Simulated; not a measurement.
# CsBr: the cost of one run

Program: an electronic-structure code. Level of theory: reference: DFT, r2SCAN, plane waves, PAW. These are calculated values, not measurements.

1 further run of the same task is left out (for a known fault of the program). Runs told in other sessions of the task aren't counted.

### Step 1. Starting point

It takes space group P6_3/mmc (No. 194, hexagonal). Conventional cell: a = 6.215 Å, b = 6.215 Å, c = 7.262 Å, α = 90.00°, β = 90.00°, γ = 120.00°. Around Cs (site symmetry -6m2) lie 5 Br at 3.59 to 3.63 Å. Br (site symmetry -6m2) is surrounded by 5 Cs at 3.59 to 3.63 Å.

As a file:

```cif
data_structure
_symmetry_space_group_name_H-M 'P6_3/mmc'
_symmetry_Int_Tables_number 194
_cell_length_a 6.2153
_cell_length_b 6.2153
_cell_length_c 7.2618
_cell_angle_alpha 90.000
_cell_angle_beta 90.000
_cell_angle_gamma 120.000
_cell_volume 242.94
loop_
_atom_site_label
_atom_site_type_symbol
_atom_site_symmetry_multiplicity
_atom_site_Wyckoff_symbol
_atom_site_fract_x
_atom_site_fract_y
_atom_site_fract_z
_atom_site_occupancy
Cs1 Cs 2 c 0.33333 0.66667 0.25000 1
Br1 Br 2 d 0.66667 0.33333 0.25000 1
```

### Step 2. Reference

Contents of input.yaml:

```yaml
crystal:
  lattice:
    - [6.2153368679, 0.0, 0.0]
    - [-3.107668434, 5.3826396207, 0.0]
    - [0.0, 0.0, 7.2617534993]
  atoms:
    - { symbol: Cs, position: [0.3333333333, 0.6666666667, 0.25] }
    - { symbol: Cs, position: [0.6666666667, 0.3333333333, 0.75] }
    - { symbol: Br, position: [0.6666666667, 0.3333333333, 0.25] }
    - { symbol: Br, position: [0.3333333333, 0.6666666667, 0.75] }
kpoints:
  mp_grid: { grid: [6, 6, 4] }
hamiltonian:
  xc: r2scan
scf:
  occupations: { method: fixed }
  n_extra_bands: 5
output:
  forces: true
  stress: true
  eigenvalues: true
```

On the command line:

```bash
$ dft run input.yaml --threads 4 --pin off --max-ram 3686MiB --backend cpu --events-out ev --progress --plain --runs-dir out
```

What time and memory should one allow on 4 threads of Arm Neoverse N1, shared host?

About 7.3 s, with a peak of 1.1 GiB.
